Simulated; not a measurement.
**ThAs (WC type): the equilibrium volume**

At what volume is ThAs (WC type) free of pressure? The cell was built by placing the elements on the sites of a structure type; the runs don't test whether it is the stable form.

Computed with an electronic-structure code (DFT PBE, scalar-relativistic, plane waves, PAW, unless a step's input says otherwise).

### Step 1. The structure to begin with

It takes space group P-6m2 (No. 187, hexagonal). Conventional cell: a = 4.144 Å, b = 4.144 Å, c = 4.044 Å, α = 90.00°, β = 90.00°, γ = 120.00°. Th (site symmetry -6m2) has 6 As at 3.13 Å as nearest neighbours. Around As (site symmetry -6m2) lie 6 Th at 3.13 Å.

Structure file:

```
CELL_PARAMETERS angstrom
4.14394 0.00000 0.00000
-2.07197 3.58876 0.00000
0.00000 0.00000 4.04428
ATOMIC_POSITIONS crystal
Th 0.00000 0.00000 0.00000
As 0.66667 0.33333 0.50000
```

### Step 2. At the starting volume (PBE, 6×6×6 mesh)

input.yaml

```yaml
crystal:
  lattice:
    - [4.1439397453, 0.0, 0.0]
    - [-2.0719698727, 3.5887570912, 0.0]
    - [0.0, 0.0, 4.0442798836]
  atoms:
    - { symbol: Th, position: [0.0, 0.0, 0.0] }
    - { symbol: As, position: [0.6666666667, 0.3333333333, 0.5] }
basis:
  ecutwfc: 420
  ecutrho_ratio: 4
kpoints:
  mp_grid: { grid: [6, 6, 6] }
hamiltonian:
  xc: pbe
scf:
  occupations: { method: gaussian, width: 0.05 }
output:
  forces: true
  stress: true
  eigenvalues: true
```

What it wrote, shortened:

```text
Warning: RAYON_NUM_THREADS=2 ignored (pool sized by the plan → 2); use --threads N
[...]
Pseudopotentials: kind: paw
Pseudopotential: Th, paw, valence charge 12, recommended cutoff 420 eV (normal), Th.paw
Pseudopotential: As, paw, valence charge 15, recommended cutoff 420 eV (normal), As.paw
Functional definition: PBE
[...]
Crystal: 2 atoms, lattice volume = 60.145 Å³
Basis set: ecut = 420 eV, 1177 PW (Γ), exchange–correlation on 60×60×60 points (8 copies of the dense FFT grid, shifted against one another)
Bands: 18, of which v1, the nominal top of the filled ones, is band 14 counted from 1 (13 counted from 0)
Symmetry: 12 space group operations
Space group: P-6m2 (ITA 187), of the structure as read, at distance tolerance 3.9e-5 Å
k-points: 28 of 216 (time reversal used)
[...]
SCF iter   1: F=—  HF=-18091.939114 eV  |F-HF|=—  |Δ(HF+E_count)|=         —  Δρ=6.48e-3  dr2=1.64e-2  ethr=1.77e-3  ⟨swp⟩=4.1  Hψ=2003  notcnv=0
[...]
SCF iter   7: F=-18091.942828 eV  HF=-18091.942828 eV  |F-HF|=3.40e-8  |Δ(HF+E_count)|=   4.44e-7  Δρ=9.22e-6  dr2=8.61e-8  ethr=3.70e-10  ⟨swp⟩=7.7  Hψ=2431  notcnv=0
[...]
SCF converged after 7 iterations
Free energy (F): -18091.942828 eV
[...]
E sigma→0 (E₀):  -18091.939947 eV
Entropy (-TS):   -0.005763 eV (-2.881 meV/atom)
Fermi energy:    11.833632 eV
[...]
--- Forces (eV/Å), atoms counted from 1 ---
  atom   1  Th    -0.00000000    -0.00000000     0.00000000
  atom   2  As     0.00000000     0.00000000     0.00000000
[...]
--- Stress (GPa, compression-positive) ---
       -5.805590       0.000000       0.000000
        0.000000      -5.805590       0.000000
        0.000000       0.000000      -8.931594
  P = ⅓ Tr σ = -6.8476 GPa (-68.476 kbar)
--- Band table (eV; the first three rows and the last of 28) ---
  k-point 0: bands = ["-28.2148", "-23.0251", "-23.0251", "-23.0210", "-23.0072", "-23.0072", "-5.8706", "-5.8706", "-5.8327", "0.8700", "10.2081", "10.2081", "10.4911", "11.0290", "12.1801", "13.3208", "13.3208", "13.4520"]
[...]
```

Run time: 2.7 s. Hardware: 2 threads of an x86-64 CPU, shared host; peak memory 0.39 GiB.

Result: volume 30.072 Å³/atom, pressure -6.85 GPa, a metal on this mesh.

### Step 3. Shape and atoms relaxed at this volume (PBE, 6×6×6 mesh)

Changes to input.yaml since step 2:

```diff
@@ -21 +21,5 @@
   eigenvalues: true
+relax:
+  f_tol: 0.04
+  max_steps: 40
+  cell: { stress_tol: 0.4, fix: [volume] }
```

What it wrote:

```text
Warning: RAYON_NUM_THREADS=2 ignored (pool sized by the plan → 2); use --threads N
Engine: dft, x86_64-unknown-linux-gnu
[... 4 set-up lines as earlier in the session ...]
  parameter kappa = 0.804
  parameter beta = 0.06672455060314922
  exchange = pbe_x(kappa = kappa, mu = beta*pi^2/3)
  correlation = pbe_c(beta = beta)
Crystal: 2 atoms, lattice volume = 60.145 Å³
Basis set: ecut = 420 eV, 1177 PW (Γ), exchange–correlation on 60×60×60 points (8 copies of the dense FFT grid, shifted against one another)
Bands: 18, of which v1, the nominal top of the filled ones, is band 14 counted from 1 (13 counted from 0)
[... 2 set-up lines as earlier in the session ...]
k-points: 28 of 216 (time reversal used)
Non-local potential: Th, projectors of the file, l = 0: 3, l = 1: 2, l = 2: 2, l = 3: 3
Non-local potential: As, projectors of the file, l = 0: 2, l = 1: 2, l = 2: 3, l = 3: 1
PAW form: soft (Blöchl's): semilocal exchange-correlation on the pseudo side does not see the compensation charge
PAW one-centre angular grid: Th, 590 points (default); XC on 64 Gauss nodes
PAW one-centre angular grid: As, 590 points (default); XC on 64 Gauss nodes
Initial density: superposition of atomic densities (neutral atoms: chi_scale 0, normalization atom), corrected by the library's trained network
Initial wavefunctions: pseudopotential atomic-orbital guess
Functional: x = pbe(κ = 0.804, μ = 0.2195149727645171), c = pbe(β = 0.06672455060314922)
SCF iter   1: F=—  HF=-18091.939114 eV  |F-HF|=—  |Δ(HF+E_count)|=         —  Δρ=6.48e-3  dr2=1.64e-2  ethr=1.77e-3  ⟨swp⟩=4.1  Hψ=2003  notcnv=0
preconditioner: auto → Kerker (q_TF=auto, 2.387 Å⁻¹)  [metal: Δε(μ)=0.034 eV  Ē_g=10.814 eV  σ=0.050 eV  W_gap=0.37  n_scr=20 (ndim 8)  ℏωp=18.5 eV  f_vac=0.000  D(μ)=4.77/eV (n_scr^D=58)]
SCF iter   2: F=—  HF=-18091.941151 eV  |F-HF|=—  |Δ(HF+E_count)|=   2.04e-3  Δρ=3.84e-3  dr2=6.41e-3  ethr=6.09e-5  ⟨swp⟩=2.0  Hψ=852  notcnv=0  defer=10
SCF iter   3: F=—  HF=-18091.942830 eV  |F-HF|=—  |Δ(HF+E_count)|=   1.68e-3  Δρ=5.80e-4  dr2=3.89e-4  ethr=2.37e-5  ⟨swp⟩=2.1  Hψ=715  notcnv=0  defer=10
SCF iter   4: F=—  HF=-18091.942849 eV  |F-HF|=—  |Δ(HF+E_count)|=   1.85e-5  Δρ=2.24e-4  dr2=6.36e-5  ethr=1.44e-6  ⟨swp⟩=2.1  Hψ=833  notcnv=0  defer=10
SCF iter   5: F=—  HF=-18091.942826 eV  |F-HF|=—  |Δ(HF+E_count)|=   2.32e-5  Δρ=1.26e-4  dr2=1.46e-5  ethr=2.36e-7  ⟨swp⟩=2.0  Hψ=837  notcnv=0  defer=10
SCF iter   6: F=—  HF=-18091.942828 eV  |F-HF|=—  |Δ(HF+E_count)|=   1.77e-6  Δρ=3.41e-5  dr2=6.73e-7  ethr=5.42e-8  ⟨swp⟩=3.0  Hψ=856  notcnv=0  defer=10
SCF iter   7: F=-18091.942828 eV  HF=-18091.942828 eV  |F-HF|=3.40e-8  |Δ(HF+E_count)|=   4.45e-7  Δρ=9.22e-6  dr2=8.61e-8  ethr=3.70e-10  ⟨swp⟩=7.7  Hψ=2422  notcnv=0
SCF 1 converged in 7 iterations: F = -18091.942828 eV  dr2 = 8.61e-8
relax step   1: F+E_penalty+E_count = -18091.94282804 eV  Δ(F+E_penalty+E_count) = +0.000e0 eV  max|allowed force component| = 1.735e-17 eV/Å  Δτ_max = 0.0000 Å  P = -6.848 GPa  Ω = 60.145 Å³  fix = [volume]  reactions: volume -6.848 GPa  (7 SCF iters, dr2 threshold 1.00e-7 eV, accepted)
[... 13 lines left out ...]
relax step   2: F+E_penalty+E_count = -18091.95238781 eV  Δ(F+E_penalty+E_count) = -9.560e-3 eV  max|allowed force component| = 4.163e-17 eV/Å  Δτ_max = 0.0000 Å  P = -6.173 GPa  Ω = 60.145 Å³  energy of the carried Pulay correction = +7.252e-6 eV  fix = [volume]  reactions: volume -6.173 GPa  (7 SCF iters, dr2 threshold 2.00e-7 eV, accepted)
[... 10 lines left out ...]
relax step   3: F+E_penalty+E_count = -18091.95735756 eV  Δ(F+E_penalty+E_count) = -4.970e-3 eV  max|allowed force component| = 1.156e-17 eV/Å  Δτ_max = 0.0000 Å  P = -6.421 GPa  Ω = 60.145 Å³  energy of the carried Pulay correction = +4.660e-6 eV  fix = [volume]  reactions: volume -6.421 GPa  (6 SCF iters, dr2 threshold 2.00e-7 eV, accepted)
[... 9 lines left out ...]
relax step   4: F+E_penalty+E_count = -18091.95736875 eV  Δ(F+E_penalty+E_count) = -1.118e-5 eV  max|allowed force component| = 2.313e-18 eV/Å  Δτ_max = 0.0000 Å  P = -6.420 GPa  Ω = 60.145 Å³  fix = [volume]  reactions: volume -6.420 GPa  stress off target by 4.43e-2 GPa on what of the cell is left free  SCF on the basis re-selected at this cell (its energy is not comparable with the rows above)  (4 SCF iters)
basis re-selected at this cell: Δ(F+E_penalty+E_count) = -1.118e-5 eV, ΔP = +0.001 GPa vs the last step (what re-selecting the basis moved, of the pressure what is left beyond the Pulay correction that the steps carried, after the strain that the cell walked since its last selection, with what the two solves' SCF thresholds leave and, on support functions, any second-order correction that the steps lacked; it is no measure of the basis error at this ecutwfc). The dense FFT grid was sized anew with the basis: this SCF ran on 30×30×27 points, the steps before it on 30×30×30, so part of this shift can come from that change (see relax.cell in the input reference). This SCF's stress stands 4.43e-2 GPa from its target on what of the cell is left free (relax.cell.stress_tol is 4.00e-1 GPa) and its largest allowed force component is 2.31e-18 eV/Å (relax.f_tol is 4.00e-2 eV/Å): within both
SCF converged after 4 iterations
Free energy (F): -18091.957369 eV
Harris-Foulkes:  -18091.957369 eV  (|F-HF|=2.74e-9)
Internal energy: -18091.950678 eV  (E = F + TS)
E sigma→0 (E₀):  -18091.954024 eV
Entropy (-TS):   -0.006690 eV (-3.345 meV/atom)
Fermi energy:    11.891549 eV
--- Per-component energies (eV) ---
  E_band       = -251.527193
  E_kinetic    = 324.838427
  E_local      = -2305.297009  (includes V_loc(G=0)·N_el)
  E_nonlocal   = -513.085801
  E_hartree    = 1155.928213
  E_xc         = -466.810971
  E_vxc        = -255.160084  (∫ρ·V_xc dr)
  E_paw        = -13883.741629  (= ΣΔE_a)
  E_vpaw       = 185.320563  (= ΣTr[D̂ρ^β])
  E_aug_tail   = 0.000007  (compensation charges beyond the density's cutoff)
  E_ewald      = -2403.781915
  E_smearing   = -0.006690  (= −TS)
  E_closure    = 0.000000  (closes the sum)
  Σ components = -18091.957369   (vs F -18091.957369, Δ=0.00e0)
--- Forces (eV/Å), atoms counted from 1 ---
  atom   1  Th     0.00000000     0.00000000     0.00000000
  atom   2  As     0.00000000     0.00000000     0.00000000
  max |Σ_I F_I| component: 4.63e-18 eV/Å
--- Stress (GPa, compression-positive) ---
       -6.441706      -0.000000       0.000000
       -0.000000      -6.441706       0.000000
        0.000000       0.000000      -6.375265
  P = ⅓ Tr σ = -6.4196 GPa (-64.196 kbar)
--- Band table (eV; the first three rows and the last of 28) ---
  k-point 0: bands = ["-28.1906", "-23.0254", "-23.0254", "-23.0194", "-23.0131", "-23.0131", "-5.8899", "-5.8899", "-5.7394", "0.8510", "10.0318", "10.0318", "10.5975", "11.2031", "12.1238", "13.2918", "13.2918", "13.4994"]
  k-point 1: bands = ["-28.1849", "-23.0256", "-23.0256", "-23.0190", "-23.0131", "-23.0131", "-5.9386", "-5.8735", "-5.8735", "1.1962", "9.4151", "10.1084", "10.1084", "11.7535", "12.3517", "13.1259", "13.1259", "13.4814"]
  k-point 2: bands = ["-28.1735", "-23.0259", "-23.0259", "-23.0181", "-23.0130", "-23.0130", "-6.2980", "-5.8405", "-5.8405", "1.9412", "7.7812", "10.2393", "10.2393", "12.5328", "12.8054", "12.8054", "12.8621", "13.4085"]
  k-point 27: bands = ["-28.1473", "-23.0264", "-23.0245", "-23.0172", "-23.0127", "-23.0125", "-6.2258", "-6.1854", "-6.1227", "1.7257", "8.0457", "8.9879", "11.0015", "12.6058", "12.8921", "13.3590", "13.4304", "13.7511"]
--- Relaxed structure (3 steps of the walk, 3 accepted, 1 SCFs on fresh bases) ---
  F+E_penalty+E_count = -18091.95736875 eV   max|allowed force component| = 2.313e-18 eV/Å   (the final SCF, on the basis selected at the relaxed cell)
  cell:  # Å, volume = 60.1449 Å³
    - [4.198150968002149, 2.9245027708354115e-11, 0.0]
    - [-2.0990754840264017, 3.6357053871974707, 0.0]
    - [0.0, 0.0, 3.940505727610291]
  atoms:
    - { symbol: Th, position: [-3.700743415524895e-17, -2.8621681848194743e-33, 0.0] }
    - { symbol: As, position: [0.6666666666666667, 0.33333333333333326, 0.5] }
```

Wall time 11 s (2 threads of an x86-64 CPU, shared host); peak memory 0.41 GiB.

How the relaxation went:

```csv
step,energy from step 1 (meV/atom),largest force component (eV/Å),pressure (GPa),volume (Å³/atom)
1,0.0,0.000,-6.85,30.072
2,-4.8,0.000,-6.17,30.072
3,-7.3,0.000,-6.42,30.072
4,-7.3,0.000,-6.42,30.072
```

Step 1 is the start. Step 4 repeats the geometry before it on a plane-wave basis chosen anew for the final cell, which leaves the energy as it was. The run keeps the 12 symmetry operations that it found, so it can't reach a distortion that breaks them.

Read off: volume 30.072 Å³/atom, pressure -6.42 GPa, a metal on this mesh.

### Step 4. Volume 28.785 Å³/atom, shape and atoms relaxed (PBE, 6×6×6 mesh)

Changes to input.yaml since step 3:

```diff
@@ -2,5 +2,5 @@
   lattice:
-    - [4.1439397453, 0.0, 0.0]
-    - [-2.0719698727, 3.5887570912, 0.0]
-    - [0.0, 0.0, 4.0442798836]
+    - [4.1373861823, 0.0, 0.0]
+    - [-2.0686930912, 3.5830815391, 0.0]
+    - [0.0, 0.0, 3.8834701451]
   atoms:
```

What it wrote:

```text
Warning: RAYON_NUM_THREADS=2 ignored (pool sized by the plan → 2); use --threads N
[... 9 set-up lines as earlier in the session ...]
Crystal: 2 atoms, lattice volume = 57.571 Å³
Basis set: ecut = 420 eV, 1141 PW (Γ), exchange–correlation on 60×60×54 points (8 copies of the dense FFT grid, shifted against one another)
Bands: 18, of which v1, the nominal top of the filled ones, is band 14 counted from 1 (13 counted from 0)
[... 2 set-up lines as earlier in the session ...]
k-points: 28 of 216 (time reversal used)
[... 8 set-up lines as earlier in the session ...]
SCF iter   1: F=—  HF=-18092.034096 eV  |F-HF|=—  |Δ(HF+E_count)|=         —  Δρ=6.73e-3  dr2=1.71e-2  ethr=1.77e-3  ⟨swp⟩=4.1  Hψ=1998  notcnv=0
preconditioner: auto → Kerker (q_TF=auto, 2.405 Å⁻¹)  [metal: Δε(μ)=0.025 eV  Ē_g=10.867 eV  σ=0.050 eV  W_gap=0.27  n_scr=20 (ndim 8)  ℏωp=19.0 eV  f_vac=0.000  D(μ)=4.61/eV (n_scr^D=58)]
SCF iter   2: F=—  HF=-18092.036192 eV  |F-HF|=—  |Δ(HF+E_count)|=   2.10e-3  Δρ=4.03e-3  dr2=6.98e-3  ethr=6.34e-5  ⟨swp⟩=2.0  Hψ=870  notcnv=0  defer=10
SCF iter   3: F=—  HF=-18092.037802 eV  |F-HF|=—  |Δ(HF+E_count)|=   1.61e-3  Δρ=5.67e-4  dr2=3.42e-4  ethr=2.59e-5  ⟨swp⟩=2.1  Hψ=717  notcnv=0  defer=10
SCF iter   4: F=—  HF=-18092.037812 eV  |F-HF|=—  |Δ(HF+E_count)|=   1.02e-5  Δρ=1.83e-4  dr2=3.95e-5  ethr=1.27e-6  ⟨swp⟩=2.9  Hψ=857  notcnv=0  defer=10
SCF iter   5: F=—  HF=-18092.037806 eV  |F-HF|=—  |Δ(HF+E_count)|=   5.74e-6  Δρ=8.09e-5  dr2=5.73e-6  ethr=1.46e-7  ⟨swp⟩=2.0  Hψ=844  notcnv=0  defer=10
SCF iter   6: F=—  HF=-18092.037804 eV  |F-HF|=—  |Δ(HF+E_count)|=   2.18e-6  Δρ=3.40e-5  dr2=7.61e-7  ethr=2.12e-8  ⟨swp⟩=2.0  Hψ=845  notcnv=0  defer=10
SCF iter   7: F=—  HF=-18092.037804 eV  |F-HF|=—  |Δ(HF+E_count)|=   2.23e-7  Δρ=1.08e-5  dr2=1.11e-7  ethr=2.82e-9  ⟨swp⟩=2.0  Hψ=845  notcnv=0  defer=10
SCF iter   8: F=-18092.037804 eV  HF=-18092.037804 eV  |F-HF|=9.75e-10  |Δ(HF+E_count)|=   3.79e-8  Δρ=2.52e-6  dr2=6.03e-9  ethr=3.70e-10  ⟨swp⟩=6.0  Hψ=1725  notcnv=0
the search or the solves at the SCF's close seem to have found levels that the self-consistency loop had missed (the run counts 1). By its estimate they hold under 1e-12 electrons; where the run keeps them, the occupations were computed again with them
SCF 1 converged in 8 iterations: F = -18092.037804 eV  dr2 = 6.03e-9
relax step   1: F+E_penalty+E_count = -18092.03780449 eV  Δ(F+E_penalty+E_count) = +0.000e0 eV  max|allowed force component| = 4.163e-17 eV/Å  Δτ_max = 0.0000 Å  P = -3.475 GPa  Ω = 57.571 Å³  fix = [volume]  reactions: volume -3.475 GPa  (8 SCF iters, dr2 threshold 1.00e-7 eV, accepted)
[... 11 lines left out ...]
relax step   2: F+E_penalty+E_count = -18092.03869068 eV  Δ(F+E_penalty+E_count) = -8.862e-4 eV  max|allowed force component| = 2.313e-17 eV/Å  Δτ_max = 0.0000 Å  P = -3.671 GPa  Ω = 57.571 Å³  energy of the carried Pulay correction = -4.414e-6 eV  fix = [volume]  reactions: volume -3.671 GPa  (6 SCF iters, dr2 threshold 2.00e-7 eV, accepted)
[... 7 lines left out ...]
relax step   3: F+E_penalty+E_count = -18092.03869157 eV  Δ(F+E_penalty+E_count) = -8.872e-7 eV  max|allowed force component| = 2.313e-17 eV/Å  Δτ_max = 0.0000 Å  P = -3.671 GPa  Ω = 57.571 Å³  fix = [volume]  reactions: volume -3.671 GPa  stress off target by 2.58e-1 GPa on what of the cell is left free  SCF on the basis re-selected at this cell (its energy is not comparable with the rows above)  (3 SCF iters)
basis re-selected at this cell: Δ(F+E_penalty+E_count) = -8.872e-7 eV, ΔP = +0.000 GPa vs the last step (what re-selecting the basis moved, of the pressure what is left beyond the Pulay correction that the steps carried, after the strain that the cell walked since its last selection, with what the two solves' SCF thresholds leave and, on support functions, any second-order correction that the steps lacked; it is no measure of the basis error at this ecutwfc). This SCF's stress stands 2.58e-1 GPa from its target on what of the cell is left free (relax.cell.stress_tol is 4.00e-1 GPa) and its largest allowed force component is 2.31e-17 eV/Å (relax.f_tol is 4.00e-2 eV/Å): within both
SCF converged after 3 iterations
Free energy (F): -18092.038692 eV
Harris-Foulkes:  -18092.038692 eV  (|F-HF|=7.35e-10)
Internal energy: -18092.032433 eV  (E = F + TS)
E sigma→0 (E₀):  -18092.035562 eV
Entropy (-TS):   -0.006258 eV (-3.129 meV/atom)
Fermi energy:    12.506175 eV
--- Per-component energies (eV) ---
  E_band       = -233.878795
  E_kinetic    = 326.674768
  E_local      = -2249.985971  (includes V_loc(G=0)·N_el)
  E_nonlocal   = -512.979102
  E_hartree    = 1136.629564
  E_xc         = -467.648948
  E_vxc        = -256.286372  (∫ρ·V_xc dr)
  E_paw        = -13883.722653  (= ΣΔE_a)
  E_vpaw       = 185.438157  (= ΣTr[D̂ρ^β])
  E_aug_tail   = 0.000008  (compensation charges beyond the density's cutoff)
  E_ewald      = -2441.000099
  E_smearing   = -0.006258  (= −TS)
  E_closure    = 0.000000  (closes the sum)
  Σ components = -18092.038692   (vs F -18092.038692, Δ=0.00e0)
--- Forces (eV/Å), atoms counted from 1 ---
  atom   1  Th    -0.00000000    -0.00000000     0.00000000
  atom   2  As     0.00000000     0.00000000     0.00000000
  max |Σ_I F_I| component: 2.78e-17 eV/Å
--- Stress (GPa, compression-positive) ---
       -3.541434      -0.000000       0.000000
        0.000000      -3.541434       0.000000
        0.000000       0.000000      -3.928968
  P = ⅓ Tr σ = -3.6706 GPa (-36.706 kbar)
--- Band table (eV; the first three rows and the last of 28) ---
  k-point 0: bands = ["-27.4166", "-22.3796", "-22.3796", "-22.3736", "-22.3637", "-22.3637", "-5.1070", "-5.1070", "-5.0087", "1.3493", "10.6722", "10.6722", "11.1103", "11.7982", "12.8189", "14.0281", "14.0281", "14.2337"]
  k-point 1: bands = ["-27.4104", "-22.3798", "-22.3798", "-22.3731", "-22.3637", "-22.3637", "-5.2313", "-5.0895", "-5.0895", "1.7335", "9.9677", "10.7493", "10.7493", "12.3469", "13.0197", "13.8340", "13.8340", "14.2218"]
  k-point 2: bands = ["-27.3979", "-22.3801", "-22.3801", "-22.3722", "-22.3636", "-22.3636", "-5.6271", "-5.0540", "-5.0540", "2.5583", "8.3098", "10.8824", "10.8824", "13.1709", "13.4754", "13.4754", "13.5307", "14.1482"]
  k-point 27: bands = ["-27.3642", "-22.3808", "-22.3783", "-22.3712", "-22.3633", "-22.3629", "-5.5102", "-5.4808", "-5.4029", "2.2658", "8.5150", "9.6261", "11.6978", "13.2630", "13.5906", "14.1112", "14.1922", "14.5371"]
--- Relaxed structure (2 steps of the walk, 2 accepted, 1 SCFs on fresh bases) ---
  F+E_penalty+E_count = -18092.03869157 eV   max|allowed force component| = 2.313e-17 eV/Å   (the final SCF, on the basis selected at the relaxed cell)
  cell:  # Å, volume = 57.5709 Å³
    - [4.116312473971343, 2.8720459728186957e-11, 0.0]
    - [-2.0581562370105444, 3.564831172359594, 0.0]
    - [0.0, 0.0, 3.9233352465492195]
  atoms:
    - { symbol: Th, position: [-3.7007434155248937e-17, -1.433350910179725e-33, 0.0] }
    - { symbol: As, position: [0.6666666666666667, 0.3333333333333333, 0.5] }
```

Wall time 9.1 s (2 threads of an x86-64 CPU, shared host); peak memory 0.41 GiB.

The steps of the relaxation:

```csv
step,energy from step 1 (meV/atom),largest force component (eV/Å),pressure (GPa),volume (Å³/atom)
1,0.0,0.000,-3.48,28.785
2,-0.4,0.000,-3.67,28.785
3,-0.4,0.000,-3.67,28.785
```

Step 1 is the start. Step 3 repeats the geometry before it on a plane-wave basis chosen anew for the final cell, which leaves the energy as it was. The run keeps the 12 symmetry operations that it found, so it can't reach a distortion that breaks them.

In short: volume 28.785 Å³/atom, pressure -3.67 GPa, no gap.

### Step 5. Next volume: 27.449 Å³/atom, shape and atoms relaxed (PBE, 6×6×6 mesh)

Changes to input.yaml since step 4:

```diff
@@ -2,5 +2,5 @@
   lattice:
-    - [4.1373861823, 0.0, 0.0]
-    - [-2.0686930912, 3.5830815391, 0.0]
-    - [0.0, 0.0, 3.8834701451]
+    - [4.0515877233, 0.0, 0.0]
+    - [-2.0257938617, 3.508777894, 0.0]
+    - [0.0, 0.0, 3.8616448629]
   atoms:
```

What it wrote, shortened:

```text
Warning: RAYON_NUM_THREADS=2 ignored (pool sized by the plan → 2); use --threads N
[...]
[... 4 set-up lines as earlier in the session ...]
[...]
Crystal: 2 atoms, lattice volume = 54.898 Å³
Basis set: ecut = 420 eV, 1105 PW (Γ), exchange–correlation on 60×60×54 points (8 copies of the dense FFT grid, shifted against one another)
Bands: 18, of which v1, the nominal top of the filled ones, is band 14 counted from 1 (13 counted from 0)
[... 1 set-up line as earlier in the session ...]
Space group: P-6m2 (ITA 187), of the structure as read, at distance tolerance 3.8e-5 Å
k-points: 28 of 216 (time reversal used)
[...]
        0.000000       0.159870      -0.000000
       -0.000000      -0.000000      -0.194784
  P = ⅓ Tr σ = 0.0417 GPa (0.417 kbar)
--- Band table (eV; the first three rows and the last of 28) ---
  k-point 0: bands = ["-26.5443", "-21.6528", "-21.6528", "-21.6465", "-21.6338", "-21.6338", "-4.2269", "-4.2269", "-4.1778", "1.9119", "11.3739", "11.3739", "11.7018", "12.5071", "13.5829", "14.8526", "14.8526", "15.0654"]
[...]
--- Relaxed structure (2 steps of the walk, 2 accepted, 1 SCFs on fresh bases) ---
  F+E_penalty+E_count = -18092.06927564 eV   max|allowed force component| = 4.626e-17 eV/Å   (the final SCF, on the basis selected at the relaxed cell)
  cell:  # Å, volume = 54.8976 Å³
    - [4.036815045985012, 2.8762244958163744e-11, 1.9541989536047184e-30]
    - [-2.018407523017415, 3.495984380187886, 2.3759491856322926e-19]
    - [-5.218316270632904e-34, 2.614891065884941e-19, 3.8899598656115395]
  atoms:
    - { symbol: Th, position: [-3.700743415524895e-17, -2.6346676855386572e-33, -4.613280769740027e-34] }
    - { symbol: As, position: [0.6666666666666666, 0.3333333333333333, 0.49999999999999994] }
```

Run time: 10 s. Hardware: 2 threads of an x86-64 CPU, shared host; peak memory 0.41 GiB.

Step by step:

```csv
step,energy from step 1 (meV/atom),largest force component (eV/Å),pressure (GPa),volume (Å³/atom)
1,0.0,0.000,0.21,27.449
2,-0.2,0.000,0.04,27.449
3,-0.2,0.000,0.04,27.449
```

Step 1 is the start. Step 3 repeats the geometry before it on a plane-wave basis chosen anew for the final cell, which leaves the energy as it was.

This gives: volume 27.449 Å³/atom, pressure 0.04 GPa, metallic.

(Part 1 of 2 ends here.)
